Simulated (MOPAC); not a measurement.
# [CrN4H12Cl2]+ (cis-[CrCl2(NH3)4]+): PM7-

Aim: the electrostatic solvation energy at fixed shape (COSMO, acetonitrile) of [CrN4H12Cl2]+ (cis-[CrCl2(NH3)4]+) at PM7-, from 2 runs. 

The results are computed with MOPAC 23.2.5.

5 further runs of the same task are left out: 1 that didn't finish, 4 set aside as unsound or not needed.

## Step 1: The molecule

[CrN4H12Cl2]+: 19 atoms, total charge +1, spin state quartet. As SMILES, `[NH3]->[Cr+](<-[NH3])(<-[NH3])(<-[NH3])([Cl])[Cl]`. Geometry: a GFN2-xTB relaxation, a rough one for these elements and not checked as a minimum.

Some bond lengths: Cr1–Cl2 2.209 Å, Cr1–N3 2.187 Å, Cr1–Cl7 2.209 Å, Cr1–N8 2.188 Å, Cr1–N12 2.195 Å, Cr1–N16 2.195 Å, N3–H4 1.020 Å, N3–H5 1.016 Å, N3–H6 1.017 Å, N8–H9 1.021 Å, N8–H10 1.017 Å, N8–H11 1.017 Å, N12–H13 1.022 Å, N12–H14 1.022 Å, N12–H15 1.019 Å, N16–H17 1.019 Å. Some angles: Cl2–Cr1–N3 177.4°, Cl2–Cr1–Cl7 98.0°, Cl2–Cr1–N8 84.6°, Cl2–Cr1–N12 88.0°, Cl2–Cr1–N16 88.2°, N3–Cr1–Cl7 84.5°, N3–Cr1–N8 92.9°, N3–Cr1–N12 92.1°, N3–Cr1–N16 91.9°, Cl7–Cr1–N8 177.4°.

## Step 2: The energy at PM7-

Contents of mol.xyz:

```xyz
19
Cl2CrH12N4 charge 1
Cr     0.329950    -0.004480     0.330820
Cl     0.176610    -0.035360     2.534120
N      0.384050     0.024860    -1.855720
H      1.383540     0.095050    -2.048910
H     -0.062200     0.808630    -2.324530
H      0.058170    -0.815590    -2.325770
Cl     2.533600     0.004960     0.174990
N     -1.857260    -0.006800     0.386740
H     -2.046120    -0.066670     1.388190
H     -2.335230    -0.791490    -0.049240
H     -2.322430     0.834470     0.054890
N      0.405060     2.186630     0.443410
H      1.388660     2.427700     0.306890
H      0.193900     2.426700     1.413810
H     -0.140790     2.812830    -0.147100
N      0.419580    -2.197210     0.376370
H     -0.203890    -2.810020    -0.147700
H      0.318330    -2.441480     1.363540
H      1.376460    -2.452730     0.125200
```

Contents of cl2crh12n4.mop:

```
QUARTET PRECISE 1SCF UHF CHARGE=1 PM7- THREADS=1 AUX(PRECISION=6)
Cl2CrH12N4 charge 1

Cr  0.32995 1 -0.00448 1  0.33082 1
Cl  0.17661 1 -0.03536 1  2.53412 1
N   0.38405 1  0.02486 1 -1.85572 1
H   1.38354 1  0.09505 1 -2.04891 1
H  -0.06220 1  0.80863 1 -2.32453 1
H   0.05817 1 -0.81559 1 -2.32577 1
Cl  2.53360 1  0.00496 1  0.17499 1
N  -1.85726 1 -0.00680 1  0.38674 1
H  -2.04612 1 -0.06667 1  1.38819 1
H  -2.33523 1 -0.79149 1 -0.04924 1
H  -2.32243 1  0.83447 1  0.05489 1
N   0.40506 1  2.18663 1  0.44341 1
H   1.38866 1  2.42770 1  0.30689 1
H   0.19390 1  2.42670 1  1.41381 1
H  -0.14079 1  2.81283 1 -0.14710 1
N   0.41958 1 -2.19721 1  0.37637 1
H  -0.20389 1 -2.81002 1 -0.14770 1
H   0.31833 1 -2.44148 1  1.36354 1
H   1.37646 1 -2.45273 1  0.12520 1
```

Command:

```console
$ obabel mol.xyz -omop -xk "QUARTET PRECISE 1SCF UHF CHARGE=1 PM7- THREADS=1 AUX(PRECISION=6)" -O cl2crh12n4.mop
$ mopac cl2crh12n4.mop
```

cl2crh12n4.out:

```text
MOPAC v23.2.5
PM7- CALCULATION RESULTS
[...]
           Empirical Formula: H12 N4 Cr Cl2  =    19 atoms
      MOLECULAR POINT GROUP   :   C2v
[...]
     SCF FIELD WAS ACHIEVED
[...]
          FINAL HEAT OF FORMATION =         20.95429 KCAL/MOL =      87.67276 KJ/MOL
          COSMO AREA              =        175.85 SQUARE ANGSTROMS
          COSMO VOLUME            =        188.45 CUBIC ANGSTROMS
          IONIZATION POTENTIAL    =         12.624541 EV
          ALPHA SOMO LUMO (EV)    =        -12.625 -3.098
          BETA  SOMO LUMO (EV)    =        -13.722 -2.295
          NO. OF ALPHA ELECTRONS  =         27
          NO. OF BETA  ELECTRONS  =         24
          MOLECULAR WEIGHT        =        191.0236         POINT GROUP:  C2v
[...]
                             CARTESIAN COORDINATES
   1   Cr        0.329950000    -0.004480000     0.330820000
   2   Cl        0.176610000    -0.035360000     2.534120000
   3    N        0.384050000     0.024860000    -1.855720000
   4    H        1.383540000     0.095050000    -2.048910000
   5    H       -0.062200000     0.808630000    -2.324530000
   6    H        0.058170000    -0.815590000    -2.325770000
   7   Cl        2.533600000     0.004960000     0.174990000
   8    N       -1.857260000    -0.006800000     0.386740000
   9    H       -2.046120000    -0.066670000     1.388190000
  10    H       -2.335230000    -0.791490000    -0.049240000
  11    H       -2.322430000     0.834470000     0.054890000
  12    N        0.405060000     2.186630000     0.443410000
  13    H        1.388660000     2.427700000     0.306890000
[...]
              NET ATOMIC CHARGES AND DIPOLE CONTRIBUTIONS
  ATOM NO.   TYPE          CHARGE      No. of ELECS.   s-Pop       p-Pop       d-Pop
    1         Cr           0.894244        5.1058     0.25077     0.02723     4.82775
    2         Cl          -0.481678        7.4817     1.98244     5.49337     0.00587
    3          N          -0.560426        5.5604     1.55871     4.00172
    4          H           0.288066        0.7119     0.71193
    5          H           0.263029        0.7370     0.73697
    6          H           0.263341        0.7367     0.73666
    7         Cl          -0.481107        7.4811     1.98244     5.49279     0.00588
    8          N          -0.561288        5.5613     1.55922     4.00207
    9          H           0.288269        0.7117     0.71173
   10          H           0.263189        0.7368     0.73681
   11          H           0.263442        0.7366     0.73656
   12          N          -0.563483        5.5635     1.55173     4.01175
[...]
 DIPOLE           X         Y         Z       TOTAL
 POINT-CHG.    -8.357     0.093    -8.358    11.820
 HYBRID        -0.431     0.004    -0.428     0.608
 SUM           -8.788     0.097    -8.787    12.428
[...]
                    (S**2)  =    3.775518
[...]
 * JOB ENDED NORMALLY *
[...]
```

Wall time 0.08 s (1 thread of Arm Neoverse N1, shared host).

## Step 3: A single-point energy at PM7- (COSMO acetonitrile)

Edit mol.xyz of step 2 so:

```diff
@@ -1,3 +1,3 @@
 19
-Cl2CrH12N4 charge 1
+PM7- energy
 Cr     0.329950    -0.004480     0.330820
```

Contents of mol.mop:

```
PM7- PRECISE UHF CHARGE=1 QUARTET 1SCF EPS=35.7 AUX(PRECISION=6) T=10M THREADS=1
PM7- energy

Cr  0.32995 1 -0.00448 1  0.33082 1
Cl  0.17661 1 -0.03536 1  2.53412 1
N   0.38405 1  0.02486 1 -1.85572 1
H   1.38354 1  0.09505 1 -2.04891 1
H  -0.06220 1  0.80863 1 -2.32453 1
H   0.05817 1 -0.81559 1 -2.32577 1
Cl  2.53360 1  0.00496 1  0.17499 1
N  -1.85726 1 -0.00680 1  0.38674 1
H  -2.04612 1 -0.06667 1  1.38819 1
H  -2.33523 1 -0.79149 1 -0.04924 1
H  -2.32243 1  0.83447 1  0.05489 1
N   0.40506 1  2.18663 1  0.44341 1
H   1.38866 1  2.42770 1  0.30689 1
H   0.19390 1  2.42670 1  1.41381 1
H  -0.14079 1  2.81283 1 -0.14710 1
N   0.41958 1 -2.19721 1  0.37637 1
H  -0.20389 1 -2.81002 1 -0.14770 1
H   0.31833 1 -2.44148 1  1.36354 1
H   1.37646 1 -2.45273 1  0.12520 1
```

Command:

```console
$ obabel mol.xyz -omop -xk "PM7- PRECISE UHF CHARGE=1 QUARTET 1SCF EPS=35.7 AUX(PRECISION=6) T=10M THREADS=1" -O mol.mop
$ mopac mol.mop
```

mol.out, cut to the lines that bear on the results:

```text
MOPAC v23.2.5
PM7- CALCULATION RESULTS
[...]
           Empirical Formula: H12 N4 Cr Cl2  =    19 atoms
      MOLECULAR POINT GROUP   :   C2v
[...]
     SCF FIELD WAS ACHIEVED
[...]
          FINAL HEAT OF FORMATION =        -62.51337 KCAL/MOL =    -261.55594 KJ/MOL
          VAN DER WAALS AREA      =        175.85 SQUARE ANGSTROMS
          DIELECTRIC ENERGY       =         -3.99347 EV
          COSMO AREA              =        175.85 SQUARE ANGSTROMS
          COSMO VOLUME            =        188.45 CUBIC ANGSTROMS
          IONIZATION POTENTIAL    =          9.768033 EV
          ALPHA SOMO LUMO (EV)    =         -9.768  0.615
          BETA  SOMO LUMO (EV)    =        -11.232  1.401
          NO. OF ALPHA ELECTRONS  =         27
          NO. OF BETA  ELECTRONS  =         24
          MOLECULAR WEIGHT        =        191.0236         POINT GROUP:  C2v
[...]
                             CARTESIAN COORDINATES
   1   Cr        0.329950000    -0.004480000     0.330820000
   2   Cl        0.176610000    -0.035360000     2.534120000
[...]
              NET ATOMIC CHARGES AND DIPOLE CONTRIBUTIONS
  ATOM NO.   TYPE          CHARGE      No. of ELECS.   s-Pop       p-Pop       d-Pop
    1         Cr           0.959433        5.0406     0.23598     0.02799     4.77660
    2         Cl          -0.616631        7.6166     1.98255     5.62817     0.00591
    3          N          -0.529359        5.5294     1.54083     3.98853
    4          H           0.281795        0.7182     0.71820
    5          H           0.289021        0.7110     0.71098
    6          H           0.289029        0.7110     0.71097
    7         Cl          -0.620741        7.6207     1.98268     5.63214     0.00591
    8          N          -0.534008        5.5340     1.54209     3.99192
    9          H           0.281675        0.7183     0.71833
   10          H           0.288988        0.7110     0.71101
   11          H           0.289833        0.7102     0.71017
   12          N          -0.560961        5.5610     1.54883     4.01213
[...]
 DIPOLE           X         Y         Z       TOTAL
 POINT-CHG.   -10.936     0.131   -10.918    15.454
 HYBRID        -0.093    -0.001    -0.090     0.130
 SUM          -11.029     0.129   -11.009    15.583
[...]
                    (S**2)  =    3.775406
[...]
 * JOB ENDED NORMALLY *
[...]
```

Run time: 0.12 s. Hardware: 1 thread of Arm Neoverse N1, shared host.

## Step 4: What came out

Level: PM7-.

| quantity | value |
| --- | --- |
| gas phase: HOMO energy (over α and β) | -12.62 eV |
| gas phase: LUMO energy (over α and β) | -3.10 eV |
| gas phase: heat of formation | 21.0 kcal/mol |
| gas phase: ⟨S²⟩ | 3.776 |
| COSMO, acetonitrile: HOMO energy (over α and β) | -9.77 eV |
| COSMO, acetonitrile: LUMO energy (over α and β) | 0.61 eV |
| COSMO, acetonitrile: heat of formation | -62.5 kcal/mol |
| COSMO, acetonitrile: ⟨S²⟩ | 3.775 |
| energy change from gas to solvent at fixed shape | -3.620 eV |

What this shows: The solvent model (COSMO, acetonitrile) lowers the energy by 3.62 eV (−83 kcal/mol) at the same shape. It holds the electrostatic part alone, without cavity or dispersion terms.
